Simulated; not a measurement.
# TiRh: a trial structure relaxed, part 4 of 4

The task: take a trial cell of TiRh to zero force and stress, then test the end with a random kick.

DFT PBE, scalar-relativistic, plane waves, PAW. The steps go on from the part before.

## 9. Spin check on a coarse mesh (after the kick)

input.yaml reads:

```yaml
crystal:
  lattice:
    - [3.0001937057, 0.0, 0.0]
    - [0.0, 3.0001937057, 0.0]
    - [0.0, 0.0, 3.334011806]
  atoms:
    - { symbol: Ti, position: [0.0, 0.0, 0.5], spin: 1.0 }
    - { symbol: Rh, position: [0.5, 0.5, 0.0], spin: 1.0 }
basis:
  ecutwfc: 420
kpoints:
  mp_grid: { grid: [6, 6, 6] }
hamiltonian:
  xc: pbe
scf:
  occupations: { method: gaussian, width: 0.1 }
  lower_state_search: "off"
output:
  forces: true
  stress: true
  eigenvalues: true
  populations: true
magnetization:
  spin_polarized: true
```

On the command line:

```
dft run input.yaml --threads 1 --pin off --max-ram 2560MiB --backend cpu --events-out ev --progress --plain --runs-dir out
```

The log of the run, shortened:

```text
[...]
SCF converged after 21 iterations
Magnetization: -0.0000 μB (14.5000 up, 14.5000 down)
Absolute magnetization: 0.0000 μB (∫|ρ↑−ρ↓|, with the PAW one-centre terms)
Spin contamination: 0.0000 ħ² per cell (⟨S²⟩ above its minimum at these occupations)
Per-site moments (μB) at R_I (Å): [(-4.126041480870831e-6, 1.112946849174952), (-5.32820699465368e-6, 1.112946849174952)]
Free energy (F): -8904.007292 eV
[...]
--- Stress (GPa, compression-positive) ---
        0.142659      -0.000000       0.000000
       -0.000000       0.142659      -0.000000
        0.000000      -0.000000      -0.067327
  P = ⅓ Tr σ = 0.0727 GPa (0.727 kbar)
--- Band table (eV; the first three rows and the last of 80) ---
[... band rows left out ...]
[...]
--- Löwdin populations: 2 sites ---
  site symbol       q [e]    m [muB]
     0     Ti     11.6440    -0.0000
     1     Rh     17.1161    -0.0000
  spilling = 0.008272 (of n_electrons = 29.000000)
```

It took 14 s on 1 thread of Intel Xeon at 2.50GHz (Skylake/Cascade Lake), shared host; peak memory 0.35 GiB.

By site:

```
atom  Löwdin electrons
 Ti1             11.64
 Rh2             17.12
```

The Löwdin counts miss 0.24 of the 29 electrons, which the atomic orbitals do not span, so they are no charges.

The same cell is solved with trial moments on Rh and Ti. The largest site moment that stays is 0.00 μB and the cell's total 0.00 μB. The workflow keeps spin only above 0.25 μB on a site, so the next run goes without spin.

## 10. Relaxation on the finer mesh (after the kick)

input.yaml reads:

```yaml
crystal:
  lattice:
    - [3.0001937057, 0.0, 0.0]
    - [0.0, 3.0001937057, 0.0]
    - [0.0, 0.0, 3.334011806]
  atoms:
    - { symbol: Ti, position: [0.0, 0.0, 0.5] }
    - { symbol: Rh, position: [0.5, 0.5, 0.0] }
basis:
  ecutwfc: 420
kpoints:
  mp_grid: { grid: [18, 18, 16] }
hamiltonian:
  xc: pbe
scf:
  occupations: { method: gaussian, width: 0.1 }
output:
  forces: true
  stress: true
  eigenvalues: true
relax:
  adjacent_minimum: "off"
  f_tol: 0.01
  max_steps: 80
  cell: { stress_tol: 0.05 }
```

On the command line:

```
dft run input.yaml --threads 1 --pin off --max-ram 2560MiB --backend cpu --events-out ev --progress --plain --runs-dir out
```

The log of the run:

```text
Warning: RAYON_NUM_THREADS=1 ignored (pool sized by the plan → 1); use --threads N
Engine: dft, x86_64-unknown-linux-gnu
Pseudopotentials: kind: paw
Pseudopotential: Ti, paw, valence charge 12, recommended cutoff 420 eV (normal), Ti.paw
Pseudopotential: Rh, paw, valence charge 17, recommended cutoff 420 eV (normal), Rh.paw
Functional definition: PBE
  parameter kappa = 0.804
  parameter beta = 0.06672455060314922
  exchange = pbe_x(kappa = kappa, mu = beta*pi^2/3)
  correlation = pbe_c(beta = beta)
Crystal: 2 atoms, lattice volume = 30.010 Å³
Basis set: ecut = 420 eV, 571 PW (Γ), exchange–correlation on 48×48×48 points (8 copies of the dense FFT grid, shifted against one another)
Bands: 19, of which v1, the nominal top of the filled ones, is band 15 counted from 1 (14 counted from 0)
Symmetry: 16 space group operations
Space group: P4/mmm (ITA 123), of the structure as read, at distance tolerance 3.1e-5 Å
k-points: 495 of 5184
Non-local potential: Ti, projectors of the file, l = 0: 3, l = 1: 2, l = 2: 3, l = 3: 1
Non-local potential: Rh, projectors of the file, l = 0: 3, l = 1: 2, l = 2: 2, l = 3: 1
PAW form: soft (Blöchl's): semilocal exchange-correlation on the pseudo side does not see the compensation charge
PAW one-centre angular grid: Ti, 590 points (default); XC on 64 Gauss nodes
PAW one-centre angular grid: Rh, 590 points (default); XC on 64 Gauss nodes
Initial density: superposition of atomic densities (neutral atoms: chi_scale 0, normalization atom), corrected by the library's trained network
Initial wavefunctions: pseudopotential atomic-orbital guess
Functional: x = pbe(κ = 0.804, μ = 0.2195149727645171), c = pbe(β = 0.06672455060314922)
SCF iter   1: F=—  HF=-8904.034591 eV  |F-HF|=—  |Δ(HF+E_count)|=         —  Δρ=4.38e-3  dr2=1.98e-3  ethr=1.77e-3  ⟨swp⟩=4.2  Hψ=36489  notcnv=0
preconditioner: auto → none  [metal: Δε(μ)=0.002 eV  Ē_g=4.598 eV  σ=0.100 eV  W_gap=0.01  n_scr=6 (ndim 8)  ℏωp=24.4 eV  f_vac=0.000  D(μ)=3.09/eV (n_scr^D=40)  sad-step TF]
SCF iter   2: F=—  HF=-8904.035021 eV  |F-HF|=—  |Δ(HF+E_count)|=   4.30e-4  Δρ=2.10e-3  dr2=6.99e-4  ethr=6.82e-6  ⟨swp⟩=2.1  Hψ=16547  notcnv=0
SCF iter   3: F=—  HF=-8904.034962 eV  |F-HF|=—  |Δ(HF+E_count)|=   5.86e-5  Δρ=2.27e-4  dr2=7.52e-6  ethr=2.41e-6  ⟨swp⟩=1.5  Hψ=10507  notcnv=0
SCF iter   4: F=—  HF=-8904.034946 eV  |F-HF|=—  |Δ(HF+E_count)|=   1.61e-5  Δρ=1.13e-4  dr2=2.56e-6  ethr=2.59e-8  ⟨swp⟩=2.2  Hψ=15497  notcnv=0
iter 5 did not close the SCF: its close was put off for the readings that it lacked (scf_convergence_deferred on its scf_iter line)
SCF iter   5: F=-8904.034946 eV  HF=-8904.034946 eV  |F-HF|=1.92e-8  |Δ(HF+E_count)|=   3.12e-7  Δρ=1.82e-5  dr2=5.02e-8  ethr=8.82e-9  ⟨swp⟩=2.0  Hψ=12540  notcnv=0
SCF iter   6: F=-8904.034946 eV  HF=-8904.034946 eV  |F-HF|=7.93e-10  |Δ(HF+E_count)|=   2.10e-9  Δρ=3.50e-6  dr2=1.66e-9  ethr=1.73e-10  ⟨swp⟩=2.3  Hψ=33343  notcnv=0
SCF 1 converged in 6 iterations: F = -8904.034946 eV  dr2 = 1.66e-9
relax step   1: F+E_penalty+E_count = -8904.03494566 eV  Δ(F+E_penalty+E_count) = +0.000e0 eV  max|allowed force component| = 1.294e-28 eV/Å  Δτ_max = 0.0000 Å  P = -0.055 GPa  Ω = 30.010 Å³  (6 SCF iters, dr2 threshold 1.00e-7 eV, accepted)
Crystal: 2 atoms, lattice volume = 29.960 Å³
Basis set: ecut = 420 eV, 575 PW (Γ), exchange–correlation on 48×48×48 points (8 copies of the dense FFT grid, shifted against one another)
Initial density: handed on by an earlier stage of this run
Initial wavefunctions: those handed on with the density
iter 1 solved again at ethr=1.42e-5 eV; its pass at ethr=3.10e-3 eV (dr2=4.11e-3 eV) is discarded
SCF iter   1: F=—  HF=-8904.041764 eV  |F-HF|=—  |Δ(HF+E_count)|=         —  Δρ=3.85e-3  dr2=4.00e-3  ethr=1.42e-5  ⟨swp⟩=1.8  Hψ=53503  notcnv=0
preconditioner: auto → none  [metal: Δε(μ)=0.003 eV  Ē_g=4.604 eV  σ=0.100 eV  W_gap=0.02  n_scr=6 (ndim 8)  ℏωp=24.5 eV  f_vac=0.000  D(μ)=2.77/eV (n_scr^D=28)]
SCF iter   2: F=—  HF=-8904.041270 eV  |F-HF|=—  |Δ(HF+E_count)|=   4.94e-4  Δρ=1.41e-3  dr2=4.32e-4  ethr=1.38e-5  ⟨swp⟩=1.0  Hψ=9418  notcnv=0
SCF iter   3: F=—  HF=-8904.041245 eV  |F-HF|=—  |Δ(HF+E_count)|=   2.47e-5  Δρ=4.33e-4  dr2=4.79e-5  ethr=1.49e-6  ⟨swp⟩=1.4  Hψ=9641  notcnv=0
SCF iter   4: F=—  HF=-8904.041229 eV  |F-HF|=—  |Δ(HF+E_count)|=   1.66e-5  Δρ=6.05e-5  dr2=5.74e-7  ethr=1.65e-7  ⟨swp⟩=1.2  Hψ=9561  notcnv=0
iter 5 did not close the SCF: its close was put off for the readings that it lacked (scf_convergence_deferred on its scf_iter line)
SCF iter   5: F=-8904.041229 eV  HF=-8904.041229 eV  |F-HF|=3.01e-9  |Δ(HF+E_count)|=   6.60e-8  Δρ=1.98e-5  dr2=4.54e-8  ethr=1.98e-9  ⟨swp⟩=2.2  Hψ=15713  notcnv=0
SCF iter   6: F=-8904.041229 eV  HF=-8904.041229 eV  |F-HF|=5.24e-10  |Δ(HF+E_count)|=   9.38e-9  Δρ=2.91e-6  dr2=1.24e-9  ethr=1.56e-10  ⟨swp⟩=2.0  Hψ=28180  notcnv=0
the search or the solves at the SCF's close seem to have found levels that the self-consistency loop had missed (the run counts 4). By its estimate they hold under 1e-12 electrons; where the run keeps them, the occupations were computed again with them
SCF 2 converged in 6 iterations: F = -8904.041229 eV  dr2 = 1.24e-9
relax step   2: F+E_penalty+E_count = -8904.04122874 eV  Δ(F+E_penalty+E_count) = -6.283e-3 eV  max|allowed force component| = 3.451e-30 eV/Å  Δτ_max = 0.0000 Å  P = +0.119 GPa  Ω = 29.960 Å³  energy of the carried Pulay correction = +3.187e-5 eV  (6 SCF iters, dr2 threshold 2.00e-7 eV, accepted)
Crystal: 2 atoms, lattice volume = 29.996 Å³
iter 1 solved again at ethr=3.50e-6 eV; its pass at ethr=3.10e-3 eV (dr2=1.02e-3 eV) is discarded
SCF iter   1: F=—  HF=-8904.040668 eV  |F-HF|=—  |Δ(HF+E_count)|=         —  Δρ=2.59e-3  dr2=9.55e-4  ethr=3.50e-6  ⟨swp⟩=1.8  Hψ=56211  notcnv=0
preconditioner: auto → none  [metal: Δε(μ)=0.004 eV  Ē_g=4.599 eV  σ=0.100 eV  W_gap=0.02  n_scr=6 (ndim 8)  ℏωp=24.4 eV  f_vac=0.000  D(μ)=2.62/eV (n_scr^D=28)]
SCF iter   2: F=—  HF=-8904.040579 eV  |F-HF|=—  |Δ(HF+E_count)|=   8.92e-5  Δρ=1.17e-3  dr2=1.31e-4  ethr=3.29e-6  ⟨swp⟩=1.1  Hψ=9453  notcnv=0
SCF iter   3: F=—  HF=-8904.040583 eV  |F-HF|=—  |Δ(HF+E_count)|=   4.23e-6  Δρ=2.52e-4  dr2=8.86e-6  ethr=4.52e-7  ⟨swp⟩=1.2  Hψ=9525  notcnv=0
SCF iter   4: F=—  HF=-8904.040583 eV  |F-HF|=—  |Δ(HF+E_count)|=   8.33e-8  Δρ=3.24e-5  dr2=2.07e-7  ethr=3.05e-8  ⟨swp⟩=2.2  Hψ=12874  notcnv=0
iter 5 did not close the SCF: its close was put off for the readings that it lacked (scf_convergence_deferred on its scf_iter line)
SCF iter   5: F=-8904.040583 eV  HF=-8904.040583 eV  |F-HF|=1.59e-9  |Δ(HF+E_count)|=   4.27e-8  Δρ=9.36e-6  dr2=9.24e-9  ethr=7.12e-10  ⟨swp⟩=2.2  Hψ=15932  notcnv=0
SCF iter   6: F=-8904.040583 eV  HF=-8904.040583 eV  |F-HF|=2.29e-10  |Δ(HF+E_count)|=   3.49e-9  Δρ=1.95e-6  dr2=5.85e-10  ethr=3.19e-11  ⟨swp⟩=2.0  Hψ=26251  notcnv=0
the search or the solves at the SCF's close seem to have found levels that the self-consistency loop had missed (the run counts 2). By its estimate they hold under 1e-12 electrons; where the run keeps them, the occupations were computed again with them
SCF 3 converged in 6 iterations: F = -8904.040583 eV  dr2 = 5.85e-10
relax step   3: F+E_penalty+E_count = -8904.04058338 eV  Δ(F+E_penalty+E_count) = +6.454e-4 eV  max|allowed force component| = 6.114e-30 eV/Å  Δτ_max = 0.0000 Å  P = -0.229 GPa  Ω = 29.996 Å³  energy of the carried Pulay correction = +3.089e-5 eV  (6 SCF iters, dr2 threshold 2.00e-7 eV, rejected (line search))
Crystal: 2 atoms, lattice volume = 29.971 Å³
iter 1 solved again at ethr=6.60e-7 eV; its pass at ethr=3.10e-3 eV (dr2=1.91e-4 eV) is discarded
SCF iter   1: F=—  HF=-8904.042344 eV  |F-HF|=—  |Δ(HF+E_count)|=         —  Δρ=1.43e-3  dr2=2.38e-4  ethr=6.60e-7  ⟨swp⟩=2.0  Hψ=55868  notcnv=0
preconditioner: auto → none  [metal: Δε(μ)=0.004 eV  Ē_g=4.613 eV  σ=0.100 eV  W_gap=0.02  n_scr=6 (ndim 8)  ℏωp=24.5 eV  f_vac=0.000  D(μ)=2.66/eV (n_scr^D=28)]
SCF iter   2: F=—  HF=-8904.042329 eV  |F-HF|=—  |Δ(HF+E_count)|=   1.53e-5  Δρ=6.72e-4  dr2=3.75e-5  ethr=6.60e-7  ⟨swp⟩=1.2  Hψ=9634  notcnv=0
SCF iter   3: F=—  HF=-8904.042324 eV  |F-HF|=—  |Δ(HF+E_count)|=   4.86e-6  Δρ=1.19e-4  dr2=1.82e-6  ethr=1.29e-7  ⟨swp⟩=1.1  Hψ=9450  notcnv=0
SCF iter   4: F=—  HF=-8904.042321 eV  |F-HF|=—  |Δ(HF+E_count)|=   3.47e-6  Δρ=1.34e-5  dr2=2.65e-8  ethr=6.26e-9  ⟨swp⟩=2.4  Hψ=13679  notcnv=0
SCF iter   5: F=—  HF=-8904.042321 eV  |F-HF|=—  |Δ(HF+E_count)|=  9.13e-10  Δρ=4.55e-6  dr2=2.64e-9  ethr=9.13e-11  ⟨swp⟩=2.3  Hψ=15629  notcnv=0
SCF iter   6: F=—  HF=-8904.042321 eV  |F-HF|=—  |Δ(HF+E_count)|=  6.51e-10  Δρ=1.19e-6  dr2=2.14e-10  ethr=9.11e-12  ⟨swp⟩=1.8  Hψ=11578  notcnv=0
SCF iter   7: F=-8904.042321 eV  HF=-8904.042321 eV  |F-HF|=3.64e-12  |Δ(HF+E_count)|=  2.55e-11  Δρ=1.49e-7  dr2=5.59e-12  ethr=1.00e-12  ⟨swp⟩=5.0  Hψ=39595  notcnv=0
the search or the solves at the SCF's close seem to have found levels that the self-consistency loop had missed (the run counts 1). By its estimate they hold under 1e-12 electrons; where the run keeps them, the occupations were computed again with them
SCF 4 converged in 7 iterations: F = -8904.042321 eV  dr2 = 5.59e-12
relax step   4: F+E_penalty+E_count = -8904.04232083 eV  Δ(F+E_penalty+E_count) = -1.092e-3 eV  max|allowed force component| = 1.479e-31 eV/Å  Δτ_max = 0.0000 Å  P = -0.008 GPa  Ω = 29.971 Å³  energy of the carried Pulay correction = +3.294e-5 eV  (7 SCF iters, accepted)
Crystal: 2 atoms, lattice volume = 29.969 Å³
iter 1 solved again at ethr=3.61e-8 eV; its pass at ethr=3.10e-3 eV (dr2=1.05e-5 eV) is discarded
SCF iter   1: F=—  HF=-8904.042345 eV  |F-HF|=—  |Δ(HF+E_count)|=         —  Δρ=1.56e-4  dr2=5.71e-6  ethr=3.61e-8  ⟨swp⟩=2.1  Hψ=46822  notcnv=0
preconditioner: auto → none  [metal: Δε(μ)=0.001 eV  Ē_g=4.611 eV  σ=0.100 eV  W_gap=0.01  n_scr=6 (ndim 8)  ℏωp=24.5 eV  f_vac=0.000  D(μ)=2.65/eV (n_scr^D=28)]
SCF iter   2: F=—  HF=-8904.042336 eV  |F-HF|=—  |Δ(HF+E_count)|=   8.73e-6  Δρ=6.47e-5  dr2=7.03e-7  ethr=1.97e-8  ⟨swp⟩=1.0  Hψ=9409  notcnv=0
SCF iter   3: F=—  HF=-8904.042336 eV  |F-HF|=—  |Δ(HF+E_count)|=   2.82e-8  Δρ=2.00e-5  dr2=1.06e-7  ethr=2.42e-9  ⟨swp⟩=2.4  Hψ=13145  notcnv=0
iter 4 did not close the SCF: its close was put off for the readings that it lacked (scf_convergence_deferred on its scf_iter line)
SCF iter   4: F=-8904.042336 eV  HF=-8904.042336 eV  |F-HF|=1.06e-10  |Δ(HF+E_count)|=   9.69e-9  Δρ=2.33e-6  dr2=5.75e-10  ethr=3.67e-10  ⟨swp⟩=2.4  Hψ=14423  notcnv=0
iter 5 did not close the SCF: its close was put off for the readings that it lacked (scf_convergence_deferred on its scf_iter line)
SCF iter   5: F=-8904.042336 eV  HF=-8904.042336 eV  |F-HF|=3.64e-12  |Δ(HF+E_count)|=  6.55e-11  Δρ=8.32e-7  dr2=6.46e-11  ethr=1.98e-12  ⟨swp⟩=2.2  Hψ=14557  notcnv=0
SCF iter   6: F=-8904.042336 eV  HF=-8904.042336 eV  |F-HF|=1.82e-12  |Δ(HF+E_count)|=  1.27e-11  Δρ=8.00e-8  dr2=7.14e-13  ethr=1.00e-12  ⟨swp⟩=1.0  Hψ=20791  notcnv=0
SCF 5 converged in 6 iterations: F = -8904.042336 eV  dr2 = 7.14e-13
relax step   5: F+E_penalty+E_count = -8904.04233641 eV  Δ(F+E_penalty+E_count) = -1.558e-5 eV  max|allowed force component| = 6.409e-30 eV/Å  Δτ_max = 0.0000 Å  P = +0.002 GPa  Ω = 29.969 Å³  energy of the carried Pulay correction = +3.459e-5 eV  (6 SCF iters, dr2 threshold 2.35e-8 eV, accepted)
Basis set: ecut = 420 eV, 575 PW (Γ), exchange–correlation on 40×40×48 points (8 copies of the dense FFT grid, shifted against one another)
Initial wavefunctions: pseudopotential atomic-orbital guess (no wavefunctions were taken with the density)
iter 1 solved again at ethr=5.96e-9 eV; its pass at ethr=3.10e-3 eV (dr2=1.73e-6 eV) is discarded
SCF iter   1: F=—  HF=-8904.042211 eV  |F-HF|=—  |Δ(HF+E_count)|=         —  Δρ=3.64e-4  dr2=9.60e-7  ethr=5.96e-9  ⟨swp⟩=3.4  Hψ=67060  notcnv=0
preconditioner: auto → none  [metal: Δε(μ)=0.001 eV  Ē_g=4.612 eV  σ=0.100 eV  W_gap=0.01  n_scr=6 (ndim 8)  ℏωp=24.5 eV  f_vac=0.000  D(μ)=2.65/eV (n_scr^D=28)]
SCF iter   2: F=—  HF=-8904.042297 eV  |F-HF|=—  |Δ(HF+E_count)|=   8.60e-5  Δρ=1.81e-4  dr2=2.21e-7  ethr=3.31e-9  ⟨swp⟩=1.0  Hψ=9405  notcnv=0
SCF iter   3: F=—  HF=-8904.042319 eV  |F-HF|=—  |Δ(HF+E_count)|=   2.24e-5  Δρ=9.72e-6  dr2=1.56e-9  ethr=7.62e-10  ⟨swp⟩=1.0  Hψ=9422  notcnv=0
SCF iter   4: F=—  HF=-8904.042319 eV  |F-HF|=—  |Δ(HF+E_count)|=   6.06e-8  Δρ=6.66e-7  dr2=7.02e-11  ethr=5.39e-12  ⟨swp⟩=2.1  Hψ=15390  notcnv=0
iter 5 did not close the SCF: its close was put off for the readings that it lacked (scf_convergence_deferred on its scf_iter line)
SCF iter   5: F=-8904.042319 eV  HF=-8904.042319 eV  |F-HF|=1.82e-12  |Δ(HF+E_count)|=  2.00e-11  Δρ=1.84e-7  dr2=4.34e-12  ethr=1.00e-12  ⟨swp⟩=1.0  Hψ=9406  notcnv=0
SCF iter   6: F=-8904.042319 eV  HF=-8904.042319 eV  |F-HF|=3.64e-12  |Δ(HF+E_count)|=  5.46e-12  Δρ=6.63e-8  dr2=1.08e-12  ethr=1.00e-12  ⟨swp⟩=4.0  Hψ=37776  notcnv=0
SCF 6 converged in 6 iterations: F = -8904.042319 eV  dr2 = 1.08e-12
relax step   6: F+E_penalty+E_count = -8904.04231900 eV  Δ(F+E_penalty+E_count) = +1.741e-5 eV  max|allowed force component| = 3.451e-30 eV/Å  Δτ_max = 0.0000 Å  P = +0.008 GPa  Ω = 29.969 Å³  stress off target by 1.53e-2 GPa  SCF on the basis re-selected at this cell (its energy is not comparable with the rows above)  (6 SCF iters)
basis re-selected at this cell: Δ(F+E_penalty+E_count) = +1.741e-5 eV, ΔP = +0.006 GPa vs the last step (what re-selecting the basis moved, of the pressure what is left beyond the Pulay correction that the steps carried, after the strain that the cell walked since its last selection, with what the two solves' SCF thresholds leave and, on support functions, any second-order correction that the steps lacked; it is no measure of the basis error at this ecutwfc). The dense FFT grid was sized anew with the basis: this SCF ran on 20×20×24 points, the steps before it on 24×24×24, so part of this shift can come from that change (see relax.cell in the input reference). This SCF's stress stands 1.53e-2 GPa from its target on what of the cell is left free (relax.cell.stress_tol is 5.00e-2 GPa) and its largest allowed force component is 3.45e-30 eV/Å (relax.f_tol is 1.00e-2 eV/Å): within both
SCF converged after 6 iterations
Free energy (F): -8904.042319 eV
Harris-Foulkes:  -8904.042319 eV  (|F-HF|=3.64e-12)
Internal energy: -8904.029083 eV  (E = F + TS)
E sigma→0 (E₀):  -8904.035701 eV
Entropy (-TS):   -0.013236 eV (-6.618 meV/atom)
Fermi energy:    18.365722 eV
--- Per-component energies (eV) ---
  E_band       = -261.235661
  E_kinetic    = 846.240608
  E_local      = -2479.917475  (includes V_loc(G=0)·N_el)
  E_nonlocal   = 361.234547
  E_hartree    = 927.107375
  E_xc         = -320.350988
  E_vxc        = -401.815221  (∫ρ·V_xc dr)
  E_paw        = -4633.940403  (= ΣΔE_a)
  E_vpaw       = -441.193891  (= ΣTr[D̂ρ^β])
  E_aug_tail   = 0.000974  (compensation charges beyond the density's cutoff)
  E_ewald      = -3604.403720
  E_smearing   = -0.013236  (= −TS)
  E_closure    = 0.000000  (closes the sum)
  Σ components = -8904.042319   (vs F -8904.042319, Δ=0.00e0)
--- Forces (eV/Å), atoms counted from 1 ---
  atom   1  Ti    -0.00000000     0.00000000     0.00000000
  atom   2  Rh     0.00000000    -0.00000000     0.00000000
  max |Σ_I F_I| component: 6.21e-30 eV/Å
--- Stress (GPa, compression-positive) ---
        0.004173       0.000000      -0.000000
        0.000000       0.004173       0.000000
       -0.000000       0.000000       0.015263
  P = ⅓ Tr σ = 0.0079 GPa (0.079 kbar)
--- Band table (eV; the first three rows and the last of 495) ---
  k-point 0: bands = ["-60.4300", "-39.0330", "-28.3095", "-28.2632", "-28.2632", "-15.2376", "-15.1183", "-15.1183", "11.0183", "13.2366", "13.4021", "15.9858", "15.9858", "16.8007", "18.5847", "19.6599", "20.9263", "21.0398", "21.0398"]
  k-point 1: bands = ["-60.4300", "-39.0330", "-28.3102", "-28.2631", "-28.2631", "-15.2413", "-15.1185", "-15.1185", "11.0812", "13.2727", "13.4267", "15.9928", "15.9928", "16.8124", "18.5358", "19.6429", "20.9070", "20.9582", "20.9582"]
  k-point 2: bands = ["-60.4298", "-39.0328", "-28.3121", "-28.2627", "-28.2627", "-15.2517", "-15.1189", "-15.1189", "11.2667", "13.3779", "13.4988", "16.0137", "16.0137", "16.8463", "18.3951", "19.5866", "20.7362", "20.7362", "20.8515"]
  k-point 494: bands = ["-60.4071", "-38.9623", "-28.3915", "-28.3915", "-28.3059", "-15.3915", "-15.3915", "-15.2645", "14.1069", "14.6096", "14.6096", "16.3200", "16.9130", "16.9130", "17.3352", "18.1164", "20.5727", "21.3024", "27.0289"]
--- Relaxed structure (5 steps of the walk, 4 accepted, 1 SCFs on fresh bases) ---
  F+E_penalty+E_count = -8904.04231900 eV   max|allowed force component| = 3.451e-30 eV/Å   (the final SCF, on the basis selected at the relaxed cell)
  cell:  # Å, volume = 29.9689 Å³
    - [2.9601060391559026, 3.2539128855151995e-34, -1.8593788762504705e-33]
    - [5.11329167723817e-34, 2.9601060391559026, 7.437515166891883e-34]
    - [-2.0662636268392495e-33, 8.265054128542031e-34, 3.4202320489499387]
  atoms:
    - { symbol: Ti, position: [-1.606405222841074e-35, -1.443962392258164e-34, 0.5] }
    - { symbol: Rh, position: [0.5, 0.5, 2.799281448721286e-35] }
```

Run time: 3.2 min. Hardware: 1 thread of Intel Xeon at 2.50GHz (Skylake/Cascade Lake), shared host; peak memory 0.57 GiB.

Relaxation path:

| step | energy from step 1 (eV/cell) | largest force component (eV/Å) | pressure (GPa) | volume (Å³) |
| --- | --- | --- | --- | --- |
| 1 | 0.0000 | 0.0000 | -0.05 | 30.01 |
| 2 | -0.0063 | 0.0000 | 0.12 | 29.96 |
| 3 | -0.0056 | 0.0000 | -0.23 | 30.00 |
| 4 | -0.0074 | 0.0000 | -0.01 | 29.97 |
| 5 | -0.0074 | 0.0000 | 0.00 | 29.97 |
| 6 | -0.0074 | 0.0000 | 0.01 | 29.97 |

Step 1 is the start. Step 6 repeats the geometry before it on a plane-wave basis chosen anew for that cell, so its energy need not be comparable with the rows above. Step 3 was tried and not accepted.

|  | before | after | change |
| --- | --- | --- | --- |
| a (Å) | 3.000 | 2.960 | -1.3 % |
| b (Å) | 3.000 | 2.960 | -1.3 % |
| c (Å) | 3.334 | 3.420 | +2.6 % |
| volume (Å³/atom) | 15.00 | 14.98 | -0.1 % |
| shortest distance (Å) | 2.698 | 2.703 | +0.2 % |
| space group (0.01 Å) | P4/mmm | P4/mmm | same |

The run keeps the 16 symmetry operations of the start, so it could not have lowered the symmetry.

## 11. Summary of results

The summary covers parts 1 to 4. Changes of volume or cell count from the first structure of part 1.

| quantity | value |
| --- | --- |
| symmetry at the first end (tolerance 0.05 Å) | space group P4/mmm (No. 123) |
| conventional cell | a = 2.960 Å, b = 2.960 Å, c = 3.420 Å, α = 90.00°, β = 90.00°, γ = 90.00° |
| volume | 14.98 Å³/atom |
| energy over the elements | -0.74 eV/atom |
| gap on the mesh | none (metal) |

The space group P4/mmm (No. 123) is kept, and the volume per atom shrinks by 1.5 % from the first guess. It lies below the elements, which doesn't yet make it stable: competing phases were not computed in this session. The kicked cell came back to the same energy, so the end is stable against the distortions that fit this cell and this draw; modes that don't fit the cell aren't tested. Other magnetic orders were not searched.
